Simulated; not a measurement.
**CmC2: a series of runs**

Program: an electronic-structure code. Level of theory: DFT PBE, scalar-relativistic, plane waves, PAW. These are calculated values, not measurements.

### 1 The system as given

The structure is tetragonal, space group I4/mmm (No. 139). Conventional cell: a = 3.747 Å, b = 3.747 Å, c = 6.293 Å, α = 90.00°, β = 90.00°, γ = 90.00°. Around Cm (site symmetry 4/mmm) lie 10 C at 2.49 to 2.73 Å. C (site symmetry 4mm) is surrounded by 1 C at 1.30 Å.

As a file:

```cif
data_structure
_symmetry_space_group_name_H-M 'P 1'
_symmetry_Int_Tables_number 1
_cell_length_a 3.7471
_cell_length_b 3.7471
_cell_length_c 4.1136
_cell_angle_alpha 117.094
_cell_angle_beta 62.906
_cell_angle_gamma 90.000
_cell_volume 44.18
loop_
_atom_site_label
_atom_site_type_symbol
_atom_site_fract_x
_atom_site_fract_y
_atom_site_fract_z
_atom_site_occupancy
Cm1 Cm 0.00000 0.00000 0.00000 1
C1 C 0.60360 0.39640 0.79279 1
C2 C 0.39640 0.60360 0.20721 1
```

### 2 Bulk in the cell of the (0 0 1) plane

File input.yaml:

```yaml
crystal:
  lattice:
    - [3.7471425021, 0.0, 0.0]
    - [0.0, 3.7471425021, 0.0]
    - [1.8735712511, -1.8735712511, 3.1466515337]
  atoms:
    - { symbol: Cm, position: [0.0, 0.0, 0.0], spin: 6.9 }
    - { symbol: C, position: [0.6036034708, 0.3963965292, 0.7927930584] }
    - { symbol: C, position: [0.3963965292, 0.6036034708, 0.2072069416] }
basis:
  ecutwfc: 420
kpoints:
  mp_grid: { grid: [9, 9, 11] }
hamiltonian:
  xc: pbe
scf:
  occupations: { method: gaussian, width: 0.1 }
output:
  forces: true
  stress: true
  eigenvalues: true
  populations: true
magnetization:
  spin_polarized: true
```

On the command line:

```bash
$ dft run input.yaml --threads 4 --pin off --max-ram 10240MiB --backend cpu --events-out ev --progress --plain --runs-dir out
```

**Question.** How long does this run take on 4 threads of Arm Neoverse V1, shared host, and how much memory does it need?

About 11 s, with a peak of 0.66 GiB.
